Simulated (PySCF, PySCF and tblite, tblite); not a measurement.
# C₇H₁₂O: conformers and averaged spectra, part 4 of 4

PySCF and tblite. Atoms count from 0. The steps go on from the part before.

### Step 12. Shieldings, conformer 7: PBE0/pcSseg-1

The job: settings as JSON, then the geometry in Å.

```
{"job": {"xc": "PBE0", "basis": "pcSseg-1", "kind": "nmr", "pop": false}, "charge": 0, "multiplicity": 1}
C      1.602896    -1.375089    -0.602821
C      1.577761    -0.140173    -0.131292
C      2.822854     0.631258     0.192159
C      0.293218     0.614351     0.104024
C     -0.913059    -0.269806     0.396197
C     -2.237984     0.471987     0.632000
C     -2.726776    -0.291942    -0.599540
O     -1.460655    -0.930589    -0.756330
H      0.699634    -1.905165    -0.846413
H      2.531320    -1.893771    -0.775380
H      2.829293     1.579837    -0.343882
H      3.711356     0.068844    -0.081125
H      2.864748     0.852610     1.258804
H      0.420590     1.292674     0.952627
H      0.073501     1.222110    -0.779257
H     -0.658353    -1.002075     1.172310
H     -2.748280     0.234153     1.561325
H     -2.179503     1.550552     0.508172
H     -2.983695     0.319516    -1.469369
H     -3.524014    -1.018604    -0.418078
```

The program printed:

```text
coarse grid: 16128 points
cycle   1  E = -348.5219306493  dE =  1.034e+00  |g| = 6.578e-01  |ddm| = 3.911e+00
cycle   2  E = -348.4428055283  dE =  7.913e-02  |g| = 9.387e-01  |ddm| = 1.464e+00
cycle   3  E = -348.6125469836  dE = -1.697e-01  |g| = 1.210e-01  |ddm| = 9.595e-01
cycle   4  E = -348.6153335709  dE = -2.787e-03  |g| = 3.346e-02  |ddm| = 1.157e-01
cycle   5  E = -348.6155896432  dE = -2.561e-04  |g| = 7.903e-03  |ddm| = 3.700e-02
cycle   6  E = -348.6155988592  dE = -9.216e-06  |g| = 4.855e-03  |ddm| = 9.994e-03
cycle   7  E = -348.6156046532  dE = -5.794e-06  |g| = 2.970e-04  |ddm| = 3.965e-03
final grid: 154128 points
cycle   8  E = -348.6768940692  dE = -4.355e-05  |g| = 1.291e-02  |ddm| = 4.004e-02
cycle   9  E = -348.6768621523  dE =  3.192e-05  |g| = 1.860e-02  |ddm| = 2.256e-02
cycle  10  E = -348.6769280750  dE = -6.592e-05  |g| = 2.001e-03  |ddm| = 1.372e-02
cycle  11  E = -348.6769289380  dE = -8.630e-07  |g| = 1.651e-04  |ddm| = 1.885e-03
cycle  12  E = -348.6769289402  dE = -2.109e-09  |g| = 1.301e-04  |ddm| = 2.499e-04
cycle  13  E = -348.6769289442  dE = -4.032e-09  |g| = 2.822e-05  |ddm| = 1.306e-04
cycle  14  E = -348.6769289444  dE = -1.828e-10  |g| = 7.861e-06  |ddm| = 2.979e-05
converged SCF energy = -348.6769289444

GIAO shielding tensors (ppm)
atom      isotropic    diamagn.    paramagn.     s11        s22        s33       span
  0 C       68.581     254.848    -186.267    -36.973     87.601    155.116    192.089
  1 C       34.732     261.317    -226.585    -84.905     31.487    157.613    242.518
  2 C      158.602     245.280     -86.677    138.493    150.219    187.095     48.601
  3 C      138.014     250.740    -112.726    121.776    128.603    163.664     41.888
  4 C      102.601     245.669    -143.068     75.436     90.296    142.071     66.635
  5 C      157.604     252.833     -95.229    138.726    150.783    183.303     44.577
  6 C      117.059     246.609    -129.550     90.045     91.544    169.588     79.543
  7 O      291.484     399.167    -107.683    231.586    280.174    362.692    131.107
  8 H       26.348      33.585      -7.238     23.160     25.244     30.639      7.479
  9 H       26.462      30.878      -4.416     24.101     25.352     29.932      5.830
 10 H       29.883      28.547       1.336     26.055     28.601     34.992      8.937
 11 H       29.890      28.503       1.387     26.036     28.359     35.275      9.239
 12 H       29.959      28.807       1.152     26.402     28.454     35.021      8.619
 13 H       30.159      34.072      -3.913     25.765     30.808     33.903      8.138
 14 H       28.915      33.009      -4.094     25.968     28.875     31.902      5.933
 15 H       26.686      33.434      -6.748     23.998     27.367     28.692      4.694
 16 H       28.894      30.653      -1.759     25.604     27.370     33.708      8.104
 17 H       29.521      31.566      -2.045     26.742     28.414     33.408      6.666
 18 H       26.903      29.185      -2.282     24.055     24.548     32.107      8.052
 19 H       26.863      28.327      -1.464     23.798     24.991     31.801      8.003
```

Run time: 29 s. Hardware: 1 thread of Arm Neoverse V1, shared host; peak memory 0.87 GiB.

In short: HOMO -6.96 eV, LUMO 0.70 eV; dipole 2.22 D.

### Step 13. Shieldings, conformer 8: PBE0/pcSseg-1

The job: settings as JSON, then the geometry in Å.

```
{"job": {"xc": "PBE0", "basis": "pcSseg-1", "kind": "nmr", "pop": false}, "charge": 0, "multiplicity": 1}
C      1.652498     0.965046    -0.396864
C      1.229428    -0.279638    -0.247023
C      1.857548    -1.237023     0.721469
C      0.084173    -0.826327    -1.062091
C     -1.267220    -0.198302    -0.710125
C     -1.588196     0.043535     0.772091
C     -1.667551     1.516823     0.370925
O     -1.342697     1.207116    -0.984087
H      1.195295     1.630858    -1.107716
H      2.459954     1.365895     0.193458
H      1.107067    -1.675677     1.378693
H      2.611442    -0.741788     1.328196
H      2.332310    -2.053809     0.176837
H      0.259334    -0.628600    -2.121805
H      0.002113    -1.905316    -0.919161
H     -2.058959    -0.731073    -1.254559
H     -2.516707    -0.397527     1.124839
H     -0.779546    -0.191842     1.456949
H     -0.918696     2.171102     0.825615
H     -2.656738     1.977224     0.451324
```

The program printed:

```text
coarse grid: 16128 points
cycle   1  E = -348.5215356905  dE =  1.035e+00  |g| = 6.575e-01  |ddm| = 3.893e+00
cycle   2  E = -348.4406588280  dE =  8.088e-02  |g| = 9.429e-01  |ddm| = 1.477e+00
cycle   3  E = -348.6119621092  dE = -1.713e-01  |g| = 1.194e-01  |ddm| = 9.822e-01
cycle   4  E = -348.6146110344  dE = -2.649e-03  |g| = 3.644e-02  |ddm| = 1.178e-01
cycle   5  E = -348.6149071443  dE = -2.961e-04  |g| = 9.325e-03  |ddm| = 4.180e-02
cycle   6  E = -348.6149210997  dE = -1.396e-05  |g| = 5.071e-03  |ddm| = 1.179e-02
cycle   7  E = -348.6149273304  dE = -6.231e-06  |g| = 4.975e-04  |ddm| = 4.144e-03
final grid: 154128 points
cycle   8  E = -348.6765617051  dE = -4.990e-05  |g| = 1.329e-02  |ddm| = 3.890e-02
cycle   9  E = -348.6765265736  dE =  3.513e-05  |g| = 1.933e-02  |ddm| = 2.332e-02
cycle  10  E = -348.6765973373  dE = -7.076e-05  |g| = 1.964e-03  |ddm| = 1.440e-02
cycle  11  E = -348.6765981634  dE = -8.261e-07  |g| = 2.225e-04  |ddm| = 1.922e-03
cycle  12  E = -348.6765981701  dE = -6.632e-09  |g| = 1.370e-04  |ddm| = 2.986e-04
cycle  13  E = -348.6765981744  dE = -4.377e-09  |g| = 4.421e-05  |ddm| = 1.495e-04
cycle  14  E = -348.6765981749  dE = -4.643e-10  |g| = 8.826e-06  |ddm| = 4.852e-05
converged SCF energy = -348.6765981749

GIAO shielding tensors (ppm)
atom      isotropic    diamagn.    paramagn.     s11        s22        s33       span
  0 C       65.006     254.306    -189.300    -42.536     86.834    150.721    193.257
  1 C       37.885     262.236    -224.351    -83.896     35.039    162.511    246.406
  2 C      156.555     246.284     -89.729    136.428    147.661    185.577     49.149
  3 C      143.389     247.907    -104.518    135.525    139.891    154.751     19.226
  4 C      103.068     247.344    -144.277     74.269     88.546    146.388     72.119
  5 C      162.042     250.654     -88.612    143.505    158.267    184.354     40.849
  6 C      117.042     247.359    -130.317     91.221     94.909    164.998     73.777
  7 O      291.502     400.338    -108.836    224.849    301.883    347.775    122.926
  8 H       25.889      32.511      -6.622     21.884     24.671     31.112      9.228
  9 H       26.149      31.537      -5.388     23.212     25.480     29.755      6.544
 10 H       29.904      30.545      -0.640     26.026     29.585     34.102      8.076
 11 H       29.745      29.735       0.011     26.047     28.158     35.031      8.983
 12 H       29.573      28.097       1.476     26.039     27.392     35.287      9.248
 13 H       28.991      31.085      -2.094     25.253     27.338     34.382      9.129
 14 H       30.102      32.363      -2.261     25.927     30.097     34.281      8.354
 15 H       26.611      31.244      -4.633     23.137     27.000     29.697      6.559
 16 H       29.176      30.461      -1.285     25.456     27.658     34.414      8.958
 17 H       29.476      32.507      -3.031     25.402     30.798     32.228      6.826
 18 H       27.214      30.732      -3.518     24.172     25.350     32.119      7.947
 19 H       27.012      28.788      -1.776     24.152     24.875     32.009      7.857
```

Wall time 30 s (1 thread of Arm Neoverse V1, shared host); peak memory 0.88 GiB.

Key values: HOMO -6.92 eV, LUMO 0.48 eV; dipole 2.05 D.

### Step 14. Averages: properties at PBE0/pcSseg-1

The job: settings as JSON, then the geometry in Å.

```
{"job": {"study": "conf", "smiles": "C=C(C)C[C@H]1CCO1", "search": {"seed": 6003, "n_embed": 90, "ff_keep": 18, "window": 3.0, "nmax": 10, "temps": [180, 230, 298.15, 330, 400], "t_ref": 298.15, "order": 0.0005}, "level": {"nmr": {"xc": "PBE0", "basis": "pcSseg-1"}}, "kind": "conf"}, "charge": 0, "multiplicity": 1}
C      1.841739     1.169128    -0.057878
C      1.320358    -0.043670     0.048356
C      1.527158    -1.108070    -0.982345
C      0.461990    -0.437670     1.218729
C     -1.040035    -0.329947     0.927912
C     -1.546613     0.978739     0.307380
C     -2.004240     0.090867    -0.850308
O     -1.484676    -1.076984    -0.213751
H      1.702418     1.920987     0.701680
H      2.442708     1.456658    -0.904201
H      0.569435    -1.546652    -1.255778
H      2.148351    -1.904437    -0.571458
H      2.014102    -0.709877    -1.868889
H      0.672741    -1.472590     1.495441
H      0.669478     0.206456     2.075714
H     -1.594437    -0.643636     1.822400
H     -2.339311     1.479360     0.856227
H     -0.760778     1.684148     0.052490
H     -1.519261     0.278056    -1.812404
H     -3.086276     0.019812    -0.992352
```

The program printed:

```text
conformer  sym    E(xTB)   E(DFT)   G(298.15 K)  weight  dipole/D
    1     C1      0.030    0.770    0.408   0.1634    1.965
    2     C1      0.454    0.969    0.345   0.1818    1.694
    3     C1      0.000    0.000    0.000   0.3254    1.418
    4     C1      0.935    1.725    1.163   0.0457    2.104
    5     C1      1.378    1.837    0.900   0.0712    2.100
    6     C1      1.139    1.210    0.598   0.1185    1.627
    7     C1      1.499    1.842    1.286   0.0371    2.224
    8     C1      1.496    1.275    1.035   0.0567    2.050

mean shielding (ppm) by class
class atoms           180 K      230 K   298.15 K      330 K      400 K
  0 C  0             68.276     68.455     68.542     68.555     68.558
  1 C  1             33.671     34.095     34.507     34.645     34.867
  2 C  2            159.436    159.591    159.701    159.731     159.77
  3 C  3            138.313    137.865    137.517    137.415    137.265
  4 C  4            102.777     102.79     102.84    102.862      102.9
  5 C  5            160.998     160.35    159.797    159.623    159.351
  6 C  6             117.84    117.698    117.584    117.551      117.5
  7 O  7            295.892    295.364    294.885    294.724    294.459
  8 H  8             26.771     26.757     26.738     26.731     26.718
  9 H  9             26.411     26.449     26.476     26.483     26.493
 10 H  10,11,12      29.609     29.668     29.717     29.732     29.754
 11 H  13            29.285     29.333     29.377     29.392     29.416
 12 H  14             29.62     29.527     29.451     29.428     29.392
 13 H  15            26.639     26.677     26.707     26.716      26.73
 14 H  16            29.156     29.119     29.087     29.077      29.06
 15 H  17            29.053     29.152     29.234     29.259     29.296
 16 H  18              27.2     27.155     27.119     27.108     27.091
 17 H  19            26.973     26.959     26.947     26.943     26.938
```

It took 4.2 min on 1 thread of Arm Neoverse V1, shared host. This counts the runs that the step sums up.

The search (ETKDG and KDG, MMFF94s, GFN2-xTB) embedded 90 structures, kept 8 distinct ones after the force field and 8 after xTB; 8 were carried on (window 3.0 kcal/mol at the search's own energies). Energies: PBE0/pcSseg-1 with D3(BJ).

Conformer by conformer (298 K):

```csv
no.,group,mirror pair,ΔE xTB,ΔE DFT,ΔG,weight (%),μ (D),C2–C1–C3–C4 (°),C1–C3–C4–O7 (°),"A, B, C (GHz)"
1,C1,no,0.03,0.77,0.41,16.3,1.97,77,-75,"4.47, 1.25, 1.07"
2,C1,no,0.45,0.97,0.34,18.2,1.69,73,170,"4.32, 1.20, 1.11"
3,C1,no,0.00,0.00,0.00,32.5,1.42,-82,56,"3.25, 1.58, 1.46"
4,C1,no,0.94,1.73,1.16,4.6,2.10,-80,-170,"4.51, 1.19, 1.03"
5,C1,no,1.38,1.84,0.90,7.1,2.10,-75,-68,"4.34, 1.21, 1.10"
6,C1,no,1.14,1.21,0.60,11.9,1.63,-179,176,"4.82, 1.14, 1.02"
7,C1,no,1.50,1.84,1.29,3.7,2.22,-154,-76,"5.03, 1.16, 1.00"
8,C1,no,1.50,1.27,1.03,5.7,2.05,112,64,"3.50, 1.49, 1.42"
```

Energies in kcal/mol. ΔG holds xTB vibrations and rotation, symmetry numbers and mirror pairs.

Weights (%) by temperature:

```csv
no.,180 K,230 K,298 K,330 K,400 K
3,57.6,43.8,32.5,29.1,24.0
2,13.8,16.8,18.2,18.3,18.1
1,14.2,16.0,16.3,16.2,15.7
6,6.8,9.6,11.9,12.5,13.4
5,2.3,4.5,7.1,8.1,9.9
8,2.7,4.3,5.7,6.1,6.9
```

Other ways of weighting, at the same temperature:

```csv
scheme,3,2,1,6,5,8,mean μ (D)
DFT free energy,33,18,16,12,7,6,1.73
"DFT energy, symmetry counted",54,10,15,7,2,6,1.64
DFT energy alone,54,10,15,7,2,6,1.64
"xTB energy, symmetry counted",33,15,31,5,3,3,1.75
xTB free energy,17,23,30,7,8,2,1.82
lowest conformer only,100,0,0,0,0,0,1.42
equal weights,12,12,12,12,12,12,1.90
conformers found from three starts alone,0,0,81,0,0,0,2.01
```

Shifts against references run at the same level (1H TMS 31.72, 13C TMS 186.9, 17O H2O 336.1 ppm of shielding), by class of atoms, at 298 K:

```csv
atoms,environment,no. 3,no. 2,no. 1,average
C1,fully substituted alkene carbon,154.0,149.8,156.8,152.4
C0,terminal =CH2 carbon,119.5,119.7,115.1,118.4
C4,sp3 CH bonded to O,83.8,81.8,89.1,84.1
C6,sp3 CH2 bonded to O,68.6,69.3,69.8,69.3
C3,allylic sp3 CH2,47.0,51.6,52.3,49.4
C2,allylic methyl carbon,28.1,25.6,26.3,27.2
C5,sp3 CH2 in a ring,24.0,27.1,29.5,27.1
H9,hydrogen on a terminal =CH2 carbon,5.44,5.14,5.00,5.24
H15,hydrogen on an sp3 CH bonded to O,5.21,4.91,4.73,5.01
H8,hydrogen on a terminal =CH2 carbon,4.93,5.11,4.87,4.98
H19,hydrogen on an sp3 CH2 bonded to O,4.70,4.78,4.84,4.77
H18,hydrogen on an sp3 CH2 bonded to O,4.37,4.67,4.77,4.60
H16,hydrogen on an sp3 CH2 in a ring,2.46,2.52,2.81,2.63
H17,hydrogen on an sp3 CH2 in a ring,2.96,2.31,2.24,2.48
H13,hydrogen on an allylic sp3 CH2,2.57,2.42,2.00,2.34
H14,hydrogen on an allylic sp3 CH2,1.81,2.65,2.44,2.27
"H10, H11, H12",hydrogen on an allylic methyl carbon,2.28,1.75,2.01,2.00
O7,ether oxygen,38.6,40.2,46.2,41.2
```

Effective distances for nuclear Overhauser effects, ⟨r⁻⁶⟩^(−1/6) over all pairs of two classes (Å): H13···H14 1.77; H16···H17 1.78; H18···H19 1.79; H8···H9 1.83; H15···H16 2.46; H17···H18 2.46; H16···H19 2.47; H14···H15 2.54.

### Step 15. Outcome

This closing draws on all 4 parts.

```
                           quantity                                                           value
                         conformers             8; the first in weight is no. 3 (C1), 33 % at 298 K
            root-mean-square dipole                                                          1.75 D
averaged 13C shifts (PBE0/pcSseg-1)                  152.4, 118.4, 84.1, 69.3, 49.4, 27.2, 27.1 ppm
 averaged 1H shifts (PBE0/pcSseg-1)  5.24, 5.01, 4.98, 4.77, 4.60, 2.63, 2.48, 2.34, 2.27, 2.00 ppm
```

**Reading.** Conformer 3 leads with 33 % at 298 K, and its share goes from 58 % at 180 K to 24 % at 400 K. Among conformers over 5 %, H8 differs by 1.46 ppm, while the average moves by 0.05 ppm from 180 to 400 K.
